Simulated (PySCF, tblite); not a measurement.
**C₂H₉BrOSi₃: geometry, infrared bands and NMR shifts**

Wanted: the infrared bands and NMR shifts of C₂H₉BrOSi₃ (`O[SiH2][Si@@H](Br)[C@H]1C[SiH2]1`), by calculation.

The runs use tblite 0.8.0 and PySCF 2.14.0, with density-fitted response routines of our own; the level of theory stands in each step. All values are computed, except where a source is named. Atoms count from 0, in the outputs and in this text.

## (1) The starting structure

16 atoms, charge 0, multiplicity 1; geometry from: force field or distance geometry start.

Bonds of the start (Å): O0–Si1 1.65, Si1–Si2 2.36, Si2–Br3 2.22, Si2–C4 1.91, C4–C5 1.47, C5–Si6 2.26, Si6–C4 1.78, O0–H7 0.98, Si1–H8 1.49, Si1–H9 1.47, Si2–H10 1.48, C4–H11 1.09, C5–H12 1.10, C5–H13 1.08, Si6–H14 1.48, Si6–H15 1.49.

## (2) Relaxing the molecule with GFN2-xTB

What the job is given:

```
{"job": {"kind": "relax", "xc": "GFN2-xTB", "basis": "xTB"}, "charge": 0, "multiplicity": 1}
O      1.263100     1.902300    -1.643500
Si     1.969600     0.422100    -1.444600
Si     1.011600    -0.712600     0.387400
Br     1.542100     0.360100     2.252400
C     -0.882400    -0.843300     0.174800
C     -1.695000    -1.211700     1.344500
Si    -1.776500     0.694100     0.140000
H      1.855700     2.675500    -1.570500
H      3.429000     0.644300    -1.221200
H      1.764400    -0.366600    -2.673300
H      1.571300    -2.081000     0.456500
H     -1.057300    -1.467500    -0.703400
H     -1.522800    -0.756200     2.329300
H     -2.712000    -1.538500     1.200200
H     -3.191300     0.630000    -0.298900
H     -1.577100     1.658100     1.258900
```

Command:

```
$ OMP_NUM_THREADS=1 python probes_run.py task.json out
```

This one command runs all jobs of the session in turn.

Log:

```text
step      E/eV     max force
  0    -603.68546    3.576
  1    -603.97687    1.924
  2    -604.11620    1.923
  3    -604.46151    2.425
  4    -604.47108    3.087
  5    -604.71601    1.612
  6    -604.82355    1.007
  7    -604.91797    1.435
  8    -604.95473    1.159
  9    -605.06436    0.590
 10    -605.09183    0.577
 11    -605.14194    0.457
 12    -605.15427    0.355
 13    -605.16832    0.281
 14    -605.18091    0.286
 15    -605.19368    0.214
 16    -605.20039    0.226
 17    -605.20402    0.171
 18    -605.20652    0.105
 19    -605.20887    0.103
 20    -605.21092    0.123
 21    -605.21306    0.165
 22    -605.21576    0.177
 23    -605.21920    0.151
 24    -605.22323    0.206
 25    -605.22765    0.218
 26    -605.23255    0.189
 27    -605.23674    0.164
 28    -605.23895    0.246
 29    -605.24097    0.192
 30    -605.24279    0.123
 31    -605.24512    0.104
 32    -605.24774    0.156
 33    -605.24986    0.140
 34    -605.25087    0.070
 35    -605.25159    0.056
 36    -605.25222    0.068
 37    -605.25271    0.080
 38    -605.25321    0.063
 39    -605.25371    0.072
 40    -605.25420    0.056
 41    -605.25455    0.050
 42    -605.25479    0.037
 43    -605.25494    0.030
 44    -605.25513    0.034
 45    -605.25532    0.041
 46    -605.25554    0.040
 47    -605.25574    0.033
 48    -605.25591    0.028
 49    -605.25603    0.025
 50    -605.25612    0.022
 51    -605.25618    0.023
 52    -605.25626    0.028
 53    -605.25636    0.028
 54    -605.25651    0.041
 55    -605.25669    0.045
 56    -605.25687    0.036
 57    -605.25702    0.030
 58    -605.25719    0.033
 59    -605.25741    0.040
 60    -605.25772    0.054
 61    -605.25803    0.050
 62    -605.25826    0.035
 63    -605.25844    0.042
 64    -605.25866    0.043
 65    -605.25894    0.048
 66    -605.25921    0.041
 67    -605.25938    0.033
 68    -605.25951    0.051
 69    -605.25966    0.044
 70    -605.26004    0.055
 71    -605.26032    0.046
 72    -605.26058    0.041
 73    -605.26077    0.043
 74    -605.26105    0.050
 75    -605.26153    0.068
 76    -605.26225    0.073
 77    -605.26294    0.077
 78    -605.26346    0.058
 79    -605.26381    0.061
 80    -605.26424    0.071
 81    -605.26479    0.069
 82    -605.26586    0.091
 83    -605.26656    0.083
 84    -605.26777    0.092
 85    -605.26952    0.094
 86    -605.27232    0.075
 87    -605.27121    0.242
 88    -605.27397    0.419
 89    -605.27637    0.092
 90    -605.27712    0.081
 91    -605.27768    0.063
 92    -605.27951    0.104
 93    -605.28065    0.126
 94    -605.28176    0.108
 95    -605.28274    0.113
 96    -605.28199    0.139
 97    -605.28360    0.053
 98    -605.28386    0.049
 99    -605.28457    0.075
100    -605.28515    0.106
101    -605.28602    0.102
102    -605.28715    0.113
103    -605.28857    0.076
104    -605.28981    0.077
105    -605.28861    0.260
106    -605.29067    0.087
107    -605.29102    0.041
108    -605.29130    0.043
109    -605.29222    0.106
110    -605.29315    0.074
111    -605.29414    0.085
112    -605.29661    0.135
113    -605.29708    0.102
114    -605.29765    0.069
115    -605.29805    0.104
116    -605.29865    0.114
117    -605.29952    0.050
118    -605.30005    0.048
119    -605.30087    0.072
120    -605.30176    0.099
121    -605.30284    0.070
122    -605.30386    0.099
123    -605.30507    0.086
124    -605.30586    0.090
125    -605.30741    0.092
126    -605.30843    0.097
127    -605.30929    0.136
128    -605.30915    0.176
129    -605.31075    0.098
130    -605.31147    0.084
131    -605.31302    0.113
132    -605.31462    0.141
133    -605.31684    0.187
134    -605.31747    0.234
135    -605.31537    0.480
136    -605.32126    0.108
137    -605.32250    0.066
138    -605.32313    0.300
139    -605.32522    0.075
140    -605.32630    0.078
141    -605.32823    0.211
142    -605.32984    0.059
143    -605.33051    0.063
144    -605.33194    0.065
145    -605.33241    0.101
146    -605.33281    0.062
147    -605.33338    0.048
148    -605.33407    0.067
149    -605.33479    0.069
150    -605.33573    0.092
151    -605.33653    0.080
152    -605.33711    0.062
153    -605.33749    0.043
154    -605.33777    0.061
155    -605.33813    0.055
156    -605.33863    0.058
157    -605.33910    0.065
158    -605.33966    0.059
159    -605.34022    0.070
160    -605.34066    0.055
161    -605.34092    0.081
162    -605.34124    0.033
163    -605.34155    0.031
164    -605.34186    0.037
165    -605.34223    0.052
166    -605.34259    0.051
167    -605.34298    0.043
168    -605.34330    0.036
169    -605.34357    0.041
170    -605.34386    0.048
171    -605.34422    0.046
172    -605.34462    0.044
173    -605.34506    0.034
174    -605.34554    0.048
175    -605.34604    0.064
176    -605.34625    0.093
177    -605.34672    0.034
178    -605.34692    0.030
179    -605.34720    0.034
180    -605.34733    0.026
181    -605.34751    0.023
182    -605.34764    0.024
183    -605.34777    0.022
184    -605.34787    0.025
185    -605.34792    0.026
186    -605.34802    0.026
187    -605.34809    0.031
188    -605.34821    0.028
189    -605.34825    0.016
190    -605.34831    0.015
191    -605.34837    0.020
192    -605.34843    0.021
193    -605.34848    0.018
194    -605.34852    0.027
195    -605.34857    0.031
196    -605.34862    0.030
197    -605.34870    0.024
198    -605.34880    0.033
199    -605.34892    0.034
200    -605.34905    0.024
201    -605.34914    0.022
202    -605.34922    0.021
203    -605.34929    0.016
204    -605.34934    0.015
205    -605.34938    0.016
206    -605.34941    0.012
207    -605.34944    0.011
208    -605.34947    0.011
209    -605.34949    0.009
```

Along the way: (not every step is listed)

| step | energy from step 0 (eV) | largest force (eV/Å) |
| --- | --- | --- |
| 0 | 0.0000 | 3.5760 |
| 1 | -0.2914 | 1.9245 |
| 2 | -0.4307 | 1.9227 |
| 3 | -0.7760 | 2.4249 |
| 4 | -0.7856 | 3.0874 |
| 5 | -1.0305 | 1.6120 |
| 6 | -1.1381 | 1.0065 |
| 7 | -1.2325 | 1.4348 |
| 8 | -1.2693 | 1.1593 |
| 27 | -1.5513 | 0.1642 |
| 46 | -1.5701 | 0.0404 |
| 65 | -1.5735 | 0.0477 |
| 84 | -1.5823 | 0.0922 |
| 103 | -1.6031 | 0.0762 |
| 122 | -1.6184 | 0.0991 |
| 141 | -1.6428 | 0.2111 |
| 160 | -1.6552 | 0.0548 |
| 179 | -1.6617 | 0.0336 |
| 198 | -1.6633 | 0.0332 |
| 204 | -1.6639 | 0.0153 |
| 205 | -1.6639 | 0.0157 |
| 206 | -1.6639 | 0.0121 |
| 207 | -1.6640 | 0.0114 |
| 208 | -1.6640 | 0.0109 |
| 209 | -1.6640 | 0.0086 |

Distances of close pairs at the start and the end, largest changes first:

| bond | before (Å) | after (Å) | change (Å) |
| --- | --- | --- | --- |
| C5–Si6 | 2.256 | 1.877 | -0.379 |
| C4–Si6 | 1.779 | 1.905 | +0.126 |
| C4–C5 | 1.471 | 1.545 | +0.073 |
| Si1–Si2 | 2.358 | 2.289 | -0.069 |
| Si2–Br3 | 2.216 | 2.261 | +0.045 |
| Si6–H15 | 1.490 | 1.448 | -0.042 |
| Si6–H14 | 1.483 | 1.453 | -0.029 |
| Si2–C4 | 1.910 | 1.882 | -0.029 |

The end geometry stands in the next job.

## (3) Vibrational analysis with GFN2-xTB

What the job is given:

```
{"job": {"kind": "ir", "xc": "GFN2-xTB", "basis": "xTB"}, "charge": 0, "multiplicity": 1}
O      1.588217     0.239261    -2.641405
Si     2.113214     0.742380    -1.184416
Si     0.877102    -0.680890     0.113818
Br     1.501158    -0.374059     2.265509
C     -0.978221    -0.368471     0.083929
C     -1.880543    -1.034641     1.145796
Si    -1.945809     0.840219     1.193777
H      1.919022     0.606596    -3.455705
H      1.839686     2.173791    -1.010437
H      3.568085     0.584366    -1.095783
H      1.156933    -2.120258    -0.020793
H     -1.374059    -0.457505    -0.924622
H     -1.361402    -1.556759     1.938427
H     -2.705229    -1.622913     0.766034
H     -3.082887     1.494475     0.568000
H     -1.242868     1.543353     2.246459
```

Log:

```text
mode    cm-1     km/mol
  1      27.5      0.20
  2      33.9      0.64
  3      71.3      0.35
  4      83.6      5.56
  5     101.2      4.72
  6     162.2      1.13
  7     215.0      3.93
  8     260.7      7.27
  9     326.0     40.03
 10     356.1     29.24
 11     409.3     18.13
 12     433.0     63.53
 13     467.6     44.08
 14     510.8     23.58
 15     537.1    130.20
 16     568.1    151.27
 17     602.5     47.88
 18     644.7    411.77
 19     682.1    381.61
 20     722.1     79.35
 21     726.2    105.40
 22     734.3      1.37
 23     740.6    111.92
 24     796.8     22.41
 25     821.0     50.32
 26     833.6    331.40
 27     883.1    156.08
 28     905.3     27.99
 29    1012.7     26.68
 30    1039.4     39.06
 31    1096.0     81.15
 32    1220.7     38.74
 33    1447.5      3.95
 34    2159.2    184.36
 35    2200.8    483.24
 36    2233.8    171.93
 37    2345.1    357.16
 38    2399.6    250.35
 39    2984.5     23.63
 40    3050.9     19.27
 41    3060.5     42.61
 42    3666.8      3.92
```

The strongest bands and the atoms that carry them (share of the mass-weighted mode):

| cm⁻¹ | km/mol | atoms |
| --- | --- | --- |
| 645 | 411.8 | H10 43 %, Si2 18 %, H9 13 % |
| 682 | 381.6 | H10 58 % |
| 834 | 331.4 | H8 40 %, H9 40 % |
| 2159 | 184.4 | H10 93 % |
| 2201 | 483.2 | H8 66 %, H9 26 % |
| 2234 | 171.9 | H9 70 %, H8 28 % |
| 2345 | 357.2 | H14 96 % |
| 2400 | 250.3 | H15 96 % |

## (4) NMR shieldings: PBE0/pcSseg-1

The job, as its differences from that of step 3:

```diff
@@ -1,2 +1,2 @@
-{"job": {"kind": "ir", "xc": "GFN2-xTB", "basis": "xTB"}, "charge": 0, "multiplicity": 1}
+{"job": {"kind": "nmr", "xc": "PBE0", "basis": "pcSseg-1"}, "charge": 0, "multiplicity": 1}
 O      1.588217     0.239261    -2.641405
```

With the program's defaults for keys left out, this is: GIAO PBE0/pcSseg-1 NMR shielding, non-relativistic, gas phase.

Log:

```text
coarse grid: 64360 points
cycle   1  E = -3598.2320044351  dE = -5.481e-01  |g| = 1.038e+00  |ddm| = 3.811e+00
cycle   2  E = -3598.0409680886  dE =  1.910e-01  |g| = 1.280e+00  |ddm| = 1.945e+00
cycle   3  E = -3598.3549578111  dE = -3.140e-01  |g| = 2.466e-01  |ddm| = 1.563e+00
cycle   4  E = -3598.3667846952  dE = -1.183e-02  |g| = 3.694e-02  |ddm| = 2.570e-01
cycle   5  E = -3598.3669910345  dE = -2.063e-04  |g| = 2.052e-02  |ddm| = 6.802e-02
cycle   6  E = -3598.3671105799  dE = -1.195e-04  |g| = 3.597e-03  |ddm| = 2.695e-02
cycle   7  E = -3598.3671125677  dE = -1.988e-06  |g| = 1.445e-03  |ddm| = 4.307e-03
final grid: 130824 points
cycle   8  E = -3598.3670974115  dE =  5.498e-07  |g| = 2.108e-03  |ddm| = 3.802e-03
cycle   9  E = -3598.3670959296  dE =  1.482e-06  |g| = 3.205e-03  |ddm| = 5.154e-03
cycle  10  E = -3598.3670985282  dE = -2.599e-06  |g| = 1.947e-04  |ddm| = 3.174e-03
cycle  11  E = -3598.3670985401  dE = -1.190e-08  |g| = 2.031e-05  |ddm| = 2.665e-04
cycle  12  E = -3598.3670985402  dE = -9.732e-11  |g| = 5.250e-06  |ddm| = 2.776e-05
converged SCF energy = -3598.3670985402

GIAO shielding tensors (ppm)
atom      isotropic    diamagn.    paramagn.     s11        s22        s33       span
  0 O      339.688     388.068     -48.380    286.735    345.920    386.408     99.673
  1 Si     375.284     878.342    -503.058    325.996    340.350    459.507    133.511
  2 Si     356.677     879.155    -522.478    305.539    364.811    399.682     94.143
  3 Br    2840.179    3126.931    -286.752   2682.171   2871.384   2966.983    284.812
  4 C      191.971     257.671     -65.700    167.320    185.775    222.819     55.500
  5 C      188.873     253.416     -64.543    168.810    188.337    209.471     40.661
  6 Si     499.921     881.415    -381.494    392.893    406.469    700.401    307.508
  7 H       31.223      29.422       1.801     22.358     24.697     46.613     24.255
  8 H       26.263      29.159      -2.896     23.224     25.697     29.869      6.645
  9 H       26.270      27.731      -1.461     22.364     25.816     30.631      8.266
 10 H       25.669      28.743      -3.074     21.371     23.840     31.795     10.424
 11 H       31.350      33.533      -2.183     23.643     28.318     42.087     18.445
 12 H       30.628      30.985      -0.357     23.406     30.420     38.060     14.654
 13 H       30.653      29.769       0.884     24.482     25.806     41.671     17.189
 14 H       28.999      30.064      -1.066     23.432     25.691     37.873     14.441
 15 H       28.900      30.449      -1.549     22.277     29.348     35.075     12.798
```

It took 96 s on 1 thread of Arm Neoverse N1, shared host; peak memory 1.1 GiB.

Shifts follow as δ = σ(reference) − σ, with reference shieldings (ppm) from runs at the same level and on the same kind of geometry: ¹H TMS 31.72, ¹³C TMS 186.9, ²⁹Si TMS 349.2, ¹⁷O H2O 336.1, ⁷⁹Br HBr 2622. The references are single molecules in the gas phase, so shifts against H2O, NH3, PH3, H3PO4 or CFCl3 are not on the usual liquid scales and can be off by tens of ppm.

| atoms | environment | σ (ppm) | δ (ppm) | δ scaled to CDCl3 |
| --- | --- | --- | --- | --- |
| C5 | three-membered-ring carbon | 188.9 | -1.9 | -3.8 |
| C4 | three-membered-ring carbon | 192.0 | -5.0 | -6.8 |
| H10 | hydrogen on a silicon bonded to C, Br, Si | 25.67 | 6.05 | – |
| H8 | hydrogen on a silicon bonded to O, Si | 26.26 | 5.45 | – |
| H9 | hydrogen on a silicon bonded to O, Si | 26.27 | 5.45 | – |
| H15 | hydrogen on a silicon bonded to 2 C, in a 3-membered ring | 28.90 | 2.82 | – |
| H14 | hydrogen on a silicon bonded to 2 C, in a 3-membered ring | 29.00 | 2.72 | – |
| H12 | hydrogen on a three-membered-ring carbon | 30.63 | 1.09 | 1.13 |
| H13 | hydrogen on a three-membered-ring carbon | 30.65 | 1.06 | 1.11 |
| H7 | hydrogen on an oxygen bonded to Si | 31.22 | 0.49 | – |
| H11 | hydrogen on a three-membered-ring carbon | 31.35 | 0.37 | 0.45 |
| O0 | oxygen bonded to Si, H | 339.7 | -3.6 | – |
| Si2 | silicon bonded to C, Br, Si, H | 356.7 | -7.5 | – |
| Si1 | silicon bonded to O, Si, 2 H | 375.3 | -26.1 | – |
| Si6 | silicon bonded to 2 C, 2 H, in a 3-membered ring | 499.9 | -150.8 | – |
| Br3 | bromine bonded to Si | 2840 | -218 | – |

The scaled column applies a straight-line fit of computed shieldings to shifts measured in CDCl3, with any fitted terms for Cl, Br or S neighbours (root-mean-square error 0.16 ppm for H, 1.9 ppm for C).

Charges from the same density, by scheme (e):

| atoms | Mulliken | IAO | Hirshfeld | ESP fit |
| --- | --- | --- | --- | --- |
| O0 | -0.56 | -0.80 | -0.31 | -0.64 |
| Si1 | 0.64 | 0.75 | 0.31 | 0.46 |
| Si2 | 0.58 | 0.58 | 0.26 | 0.03 |
| Br3 | -0.41 | -0.31 | -0.13 | -0.18 |
| C4 | -0.75 | -0.64 | -0.21 | -0.18 |
| C5 | -0.40 | -0.51 | -0.16 | -0.42 |
| Si6 | 0.52 | 0.64 | 0.30 | 0.14 |

Mayer bond orders: O0–Si1 1.01, Si1–Si2 0.90, Si2–Br3 0.83, Si2–C4 0.88, C4–C5 0.88, C5–Si6 0.96, Si6–C4 0.91.

Ring of atoms C4, C5, Si6: NICS(0) -29.5, NICS(1) -8.7, NICS(1)zz -20.0 ppm (means of both faces).

In rings of three or four atoms NICS is ruled by the nearby σ bonds, so it says little on aromaticity.

The fields below are evaluated on a grid from the run's orbitals.

Frontier orbitals at PBE0/pcSseg-1, with the share of their density that lies nearest to each atom:

| orbital | energy (eV) | lies on |
| --- | --- | --- |
| HOMO | -7.04 | Si6 27 %; C4, C5 about 22 % each |
| LUMO | -0.78 | Si2 20 %; Si1 15 %; O0 10 % |

ELF in a plane through or near 5 of the atoms.

Ten even steps from ' ' (0.00) to '@' (1.00):
```
                                                        
                                                        
                                                        
                                                        
                                                        
        ..==::......                                    
        ##%%##====++--    ..==++::                      
        %%@@@@%%%%%%++    ++@@@@@@..                    
        ##%%%%::++%%==    ++@@@@@@::  ::--::            
        ..--##%%%%**..    ::##%%##==++%%@@%%--          
          ::++##++..  ..::==++******##@@@@@@++          
            ....    ..------==----==++####**::          
                    ::%%@@##--..  ::====::..            
                    **@@@@@@%%..    --==::              
                  ..%%@@@@@@@@::    ..::                
                    **@@@@@@%%..                        
                    ..##%%##::                          
                                                        
                                                        
                                                        
```
The map spans 12.4 Å across and 9.8 Å up, centred on the molecule. Atoms in the plane (x, y in Å): O0 (-2.8, 0.7), H7 (-3.6, 1.2), H10 (-0.6, -2.1), H11 (0.7, 0.8), H13 (2.9, -0.2).

On the surface of density 0.002 e/bohr³ the electrostatic potential runs from -0.93 V near O0 to 2.18 V near H7.

## (5) Summary of results

| quantity | value |
| --- | --- |
| strongest single infrared mode (GFN2-xTB) | 2201 cm⁻¹, 483 km/mol |
| zero-point energy (GFN2-xTB) | 62.3 kcal/mol |
| ¹³C shifts against TMS (PBE0/pcSseg-1) | -1.9, -5.0 ppm |
| ¹H shifts against TMS (PBE0/pcSseg-1) | 6.05, 5.45, 5.45, 2.82, 2.72, 1.09, 1.06, 0.49, 0.37 ppm |
| ¹⁷O shifts against H2O (PBE0/pcSseg-1) | -3.6 ppm |
| ²⁹Si shifts against TMS (PBE0/pcSseg-1) | -7.5, -26.1, -150.8 ppm |
| ⁷⁹Br shifts against HBr (PBE0/pcSseg-1) | -218 ppm |
| surface potential, least and greatest | -0.93 V and 2.18 V |

In words: Over 209 steps the energy fell by 1.664 eV; of the close pairs, C5–Si6 changed most, 2.256 to 1.877 Å. No mode is imaginary among the 42: a minimum at this level. The strongest single mode, at 2201 cm⁻¹, moves mainly H8. GFN2-xTB is a fitted tight-binding method: band positions and strengths are rough. Its intensities can rank the bands wrongly. At PBE0/pcSseg-1: The largest span, 308 ppm, is at Si6, where the paramagnetic term is -381 ppm. By nearest atom (PBE0/pcSseg-1), the HOMO sits on Si6 27 %; C4, C5 about 22 % each and the LUMO on Si2 20 %; Si1 15 %. Spin-orbit coupling is left out, which matters for shieldings and couplings at and beside the heavy atoms.
